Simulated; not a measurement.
# CaI3: one candidate of a structure search, part 4 of 4

Aim: relax a trial structure of CaI3 and see where it ends.

DFT PBE, scalar-relativistic, plane waves, PAW.

**5. Changed: occupations.width 0.005, eigensolver.kind davidson**

input.yaml

```yaml
crystal:
  lattice:
    - [4.4776649824, 0.0, 0.0]
    - [0.0, 4.4776649824, 0.0]
    - [0.0, 0.0, 10.6536575723]
  atoms:
    - { symbol: Ca, position: [0.0, 0.0, 0.5] }
    - { symbol: I, position: [0.0, 0.0, 0.785072703] }
    - { symbol: I, position: [0.0, 0.0, 0.214927297] }
    - { symbol: I, position: [0.5, 0.5, 0.5] }
basis:
  ecutwfc: 420
kpoints:
  mp_grid: { grid: [10, 10, 6] }
hamiltonian:
  xc: pbe
scf:
  occupations: { method: gaussian, width: 0.005 }
  eigensolver: { kind: davidson }
output:
  forces: true
  eigenvalues: true
  stress: true
```

Run with:

```sh
$ dft run input.yaml --threads 1 --pin off --max-ram 2048MiB --backend cpu --events-out ev --progress --plain --runs-dir out
```

What it wrote, shortened:

```text
Warning: RAYON_NUM_THREADS=1 ignored (pool sized by the plan → 1); use --threads N
[...]
Pseudopotentials: kind: paw
Pseudopotential: Ca, paw, valence charge 10, recommended cutoff 420 eV (normal), Ca.paw
Pseudopotential: I, paw, valence charge 17, recommended cutoff 420 eV (normal), I.paw
Functional definition: PBE
[...]
Crystal: 4 atoms, lattice volume = 213.600 Å³
[...]
--- Forces (eV/Å), atoms counted from 1 ---
  atom   1  Ca     0.00000000     0.00000000     0.00000000
  atom   2  I      0.00000000     0.00000000     0.01111817
  atom   3  I      0.00000000     0.00000000    -0.01111817
  atom   4  I      0.00000000     0.00000000     0.00000000
[...]
--- Stress (GPa, compression-positive) ---
       -0.052843       0.000000       0.000000
        0.000000      -0.052843       0.000000
        0.000000       0.000000       0.007536
  P = ⅓ Tr σ = -0.0327 GPa (-0.327 kbar)
--- Band table (eV; the first three rows and the last of 84) ---
[...]
```

Run time: 54 s. Hardware: 1 thread of Arm Neoverse V1, shared host; peak memory 0.62 GiB.

| run | ending | energy change | pressure (GPa) | gap (eV) | force (eV/Å) | cycles | time |
| --- | --- | --- | --- | --- | --- | --- | --- |
| step 4 | converged | 0 | 0.0 | 0.00 | 0.00 | - | 8.6 min |
| variant | converged | +1.1 meV/atom (σ→0) | 0.0 | 0.00 | 0.01 | 8 | 54 s |

Changing the smearing and solver moves the energy by +1.1 meV/atom (σ→0 values).

**6. Relaxation repeated from the relaxed cell**

input.yaml

```yaml
crystal:
  lattice:
    - [4.4776649824, 0.0, 0.0]
    - [0.0, 4.4776649824, 0.0]
    - [0.0, 0.0, 10.6536575723]
  atoms:
    - { symbol: Ca, position: [0.0, 0.0, 0.5] }
    - { symbol: I, position: [0.0, 0.0, 0.785072703] }
    - { symbol: I, position: [0.0, 0.0, 0.214927297] }
    - { symbol: I, position: [0.5, 0.5, 0.5] }
basis:
  ecutwfc: 420
kpoints:
  mp_grid: { grid: [10, 10, 6] }
hamiltonian:
  xc: pbe
scf:
  occupations: { method: gaussian, width: 0.1 }
output:
  forces: true
  stress: true
  eigenvalues: true
  write_density: true
  write_potential: true
  elf: true
  volumetric_format: npy
relax:
  adjacent_minimum: "off"
  f_tol: 0.01
  max_steps: 80
  cell: { stress_tol: 0.05 }
```

Run with:

```sh
$ dft run input.yaml --threads 1 --pin off --max-ram 2048MiB --backend cpu --events-out ev --progress --plain --runs-dir out
```

What it wrote, shortened:

```text
Warning: RAYON_NUM_THREADS=1 ignored (pool sized by the plan → 1); use --threads N
[...]
[... 4 set-up lines as earlier in the session ...]
[...]
Crystal: 4 atoms, lattice volume = 213.600 Å³
Basis set: ecut = 420 eV, 4219 PW (Γ), exchange–correlation on 60×60×144 points (8 copies of the dense FFT grid, shifted against one another)
[...]
WARN: The input density's exchange-correlation potential varies sharply where the density is thin. Do not read a vacuum level from v_tot or v_xc, or from such a field of the output density. On a cell that repeats whose density bears no net charge and no dipole along the vacuum's axis use [...]
        0.000000       0.000000      -0.003941
  P = ⅓ Tr σ = -0.0025 GPa (-0.025 kbar)
--- Band table (eV; the first three rows and the last of 84) ---
[...]
--- Relaxed structure (1 steps of the walk, 1 accepted, 1 SCFs on fresh bases) ---
  F+E_penalty+E_count = -24359.17543265 eV   max|allowed force component| = 4.318e-4 eV/Å   (the final SCF, on the basis selected at the relaxed cell)
  cell:  # Å, volume = 213.6003 Å³
    - [4.4776649824, 0.0, 0.0]
    - [0.0, 4.4776649824, 0.0]
    - [0.0, 0.0, 10.6536575723]
  atoms:
    - { symbol: Ca, position: [0.0, 0.0, 0.5] }
    - { symbol: I, position: [0.0, 0.0, 0.7850727030000001] }
    - { symbol: I, position: [0.0, 0.0, 0.214927297] }
    - { symbol: I, position: [0.5, 0.5, 0.5] }
```

It took 1.8 min on 1 thread of Arm Neoverse V1, shared host; peak memory 0.72 GiB.

Step by step:

```
step  energy from step 1 (eV/cell)  largest force component (eV/Å)  pressure (GPa)  volume (Å³)
   1                        0.0000                          0.0004            0.00       213.60
   2                        0.0000                          0.0004            0.00       213.60
```

Step 1 is the start. Step 2 repeats the geometry before it on a plane-wave basis chosen anew for that cell, so its energy need not be comparable with the rows above.

|  | before | after | change |
| --- | --- | --- | --- |
| a (Å) | 4.478 | 4.478 | 0.0 % |
| b (Å) | 4.478 | 4.478 | 0.0 % |
| c (Å) | 10.654 | 10.654 | 0.0 % |
| volume (Å³/atom) | 53.40 | 53.40 | 0.0 % |
| shortest distance (Å) | 3.037 | 3.037 | 0.0 % |
| space group (0.01 Å) | P4/mmm | P4/mmm | same |

The run keeps the 16 symmetry operations of the start, so it could not have lowered the symmetry.

Density in a lattice plane of the grid's cell (edges 4.48 and 10.65 Å, at 0.000 of the third edge), which holds Ca and I.

Ten even steps from '0' (0.00 e/Å³) to '9' (17.32 e/Å³):
```
0000000000
0000000000
1000000000
9400000004
6200000002
0000000000
0000000000
0000000000
2100000001
3200000002
2100000001
0000000000
0000000000
0000000000
6200000002
9400000004
1000000000
0000000000
0000000000
0000000000
```
Columns run along the first of these edges and rows up along the second, over one cell in 10 and 20 even steps from the bottom left corner. Atoms in the plane (fractional): Ca at (0.00, 0.50), I at (0.00, 0.79), I at (0.00, 0.21).

ELF in the same plane.

Values, 12 rows by 6 columns:
```
0.78 0.71 0.31 0.01 0.31 0.71
0.40 0.66 0.68 0.04 0.68 0.66
0.22 0.60 0.67 0.05 0.67 0.60
0.81 0.77 0.28 0.02 0.28 0.77
0.56 0.13 0.02 0.03 0.02 0.13
0.73 0.82 0.02 0.05 0.02 0.82
0.56 0.13 0.02 0.03 0.02 0.13
0.81 0.77 0.28 0.02 0.28 0.77
0.22 0.60 0.67 0.05 0.67 0.60
0.40 0.66 0.68 0.04 0.68 0.66
0.78 0.71 0.31 0.01 0.31 0.71
0.01 0.01 0.00 0.00 0.00 0.01
```
Columns run along the first of these edges and rows up along the second, over one cell in 6 and 12 even steps from the bottom left corner. Atoms in the plane (fractional): Ca at (0.00, 0.50), I at (0.00, 0.79), I at (0.00, 0.21).

Both are smooth fields of the valence electrons: close to the nuclei they are not physical.

Outside the cores ELF peaks at 0.81 beside I, off the lines to its neighbours, 1.3 Å from I; 0.81 on the I–Ca line, 1.3 Å from I.

**7. Summary of results**

What follows sums up all 4 parts. Changes of volume or cell count from the first structure of part 1.

```
                              quantity                                                                       value
symmetry at the end (tolerance 0.05 Å)                                                space group P4/mmm (No. 123)
                     conventional cell  a = 4.478 Å, b = 4.478 Å, c = 10.654 Å, α = 90.00°, β = 90.00°, γ = 90.00°
                                volume                                                               53.40 Å³/atom
              energy over the elements                                                               -0.89 eV/atom
                       gap on the mesh                                                                none (metal)
```

What this shows: The space group P4/mmm (No. 123) is kept, and the volume per atom grows by 13.3 % from the first guess. A negative formation energy is needed for stability but isn't enough; other structures and compounds were not set against it here. No finished test with a distortion of lower symmetry is shown, so the end may be a saddle point. The runs treat I without spin-orbit coupling. The final runs have no spin polarisation, so no magnetic state was tried and one may lie lower.
